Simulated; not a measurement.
# BeF2: the cost of one run

Method: DFT LDA, scalar-relativistic, plane waves, PAW.

1 further run of the same task is left out (set aside as unsound or not needed).

## (1) The system as given

The structure is orthorhombic, space group Pnma (No. 62). Conventional cell: a = 5.796 Å, b = 3.479 Å, c = 6.836 Å, α = 90.00°, β = 90.00°, γ = 90.00°. Ca (site symmetry m) has 9 F at 2.24 to 2.65 Å as nearest neighbours. F (site symmetry m) is surrounded by 5 Ca at 2.32 to 2.65 Å. F (site symmetry m) is surrounded by 4 Ca at 2.24 to 2.29 Å.

Coordinates:

```
Ca F
1.0
     5.79589    0.00000    0.00000
     0.00000    3.47858    0.00000
     0.00000    0.00000    6.83604
Ca F
4 8
Cartesian
  1.4436 0.8696 6.0649
  4.3523 2.6089 0.7711
  4.3415 0.8696 4.1891
  1.4544 2.6089 2.6469
  2.7658 0.8696 1.1330
  3.0301 2.6089 5.7030
  5.6638 0.8696 2.2850
  0.1321 2.6089 4.5511
  3.7260 2.6089 2.9187
  2.0699 0.8696 3.9173
  0.8280 2.6089 0.4993
  4.9679 0.8696 6.3367
```

It goes back to an entry of the Materials Project, which need not be the stable form.

This cell was relaxed beforehand with the same method: volume 11.49 Å³/atom, gap on the mesh 7.99 eV.

## (2) Ca → Be: the starting cell

BeF2 starts from the relaxed positions of CaF2, with all lengths scaled by 0.820, a guess from tabulated radii.

## (3) Probe: one point at the start (BeF2)

input.yaml reads:

```yaml
crystal:
  lattice:
    - [4.7551215046, 0.0, 0.0]
    - [0.0, 2.8539279155, 0.0]
    - [0.0, 0.0, 5.6084900586]
  atoms:
    - { symbol: Be, position: [0.2490701139, 0.25, 0.8871968595] }
    - { symbol: Be, position: [0.7509298861, 0.75, 0.1128031405] }
    - { symbol: Be, position: [0.7490701139, 0.25, 0.6128031405] }
    - { symbol: Be, position: [0.2509298861, 0.75, 0.3871968595] }
    - { symbol: F, position: [0.4772030502, 0.25, 0.1657451481] }
    - { symbol: F, position: [0.5227969498, 0.75, 0.8342548519] }
    - { symbol: F, position: [0.9772030502, 0.25, 0.3342548519] }
    - { symbol: F, position: [0.0227969498, 0.75, 0.6657451481] }
    - { symbol: F, position: [0.6428614222, 0.75, 0.4269563306] }
    - { symbol: F, position: [0.3571385778, 0.25, 0.5730436694] }
    - { symbol: F, position: [0.1428614222, 0.75, 0.0730436694] }
    - { symbol: F, position: [0.8571385778, 0.25, 0.9269563306] }
basis:
  ecutwfc: 420
kpoints:
  mp_grid: { grid: [4, 6, 4] }
hamiltonian:
  xc: lda
scf:
  occupations: { method: gaussian, width: 0.1 }
output:
  forces: true
  stress: true
  eigenvalues: true
```

Started as:

```sh
$ dft run input.yaml --threads 2 --pin off --max-ram 5120MiB --backend cpu --events-out ev --progress --plain --runs-dir out
```

**Question.** How long does this run take on 2 threads of Oxide Virtual Turin-like (Zen 5), shared host, and how much memory does it need?

About 3.3 s, with a peak of 0.42 GiB.
